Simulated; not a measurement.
# AsP: the cost of one run

Method: DFT PBE, scalar-relativistic, plane waves, PAW.

### 1 Starting point

Symmetry: R3m, No. 160, trigonal system. Conventional cell: a = 4.485 Å, b = 4.485 Å, c = 11.868 Å, α = 90.00°, β = 90.00°, γ = 120.00°. Around Sb (site symmetry 3m) lie 3 Bi at 3.03 Å. Around Bi (site symmetry 3m) lie 3 Sb at 3.03 Å.

Structure file:

```xyz
2
Lattice="2.2423 1.2946 3.9561 -2.2423 1.2946 3.9561 0.0000 -2.5892 3.9561" Properties=species:S:1:pos:R:3 pbc="T T T"
Sb    0.0000    0.0000    9.1022
Bi    0.0000    0.0000    2.7660
```

It goes back to an entry of the Materials Project.

This cell was relaxed beforehand with the same method: volume 34.45 Å³/atom, gap on the mesh 0.12 eV.

### 2 Bi → P, Sb → As: the starting cell

The start of AsP: fractional positions of relaxed BiSb, cell scaled by 0.852 to suit the new radii.

### 3 A first look at the start (AsP)

input.yaml reads:

```yaml
crystal:
  lattice:
    - [1.9112422052, 1.1034562017, 3.3719935496]
    - [-1.9112422052, 1.1034562017, 3.3719935496]
    - [0.0, -2.2069124033, 3.3719935496]
  atoms:
    - { symbol: As, position: [0.7669386491, 0.7669386491, 0.7669386491] }
    - { symbol: P, position: [0.2330600009, 0.2330600009, 0.2330600009] }
basis:
  ecutwfc: 420
kpoints:
  mp_grid: { grid: [6, 6, 6] }
hamiltonian:
  xc: pbe
scf:
  occupations: { method: gaussian, width: 0.1 }
output:
  forces: true
  stress: true
  eigenvalues: true
```

What time and memory should one allow on 1 thread of an x86-64 CPU, shared host?

About 1.5 s, with a peak of 0.37 GiB.
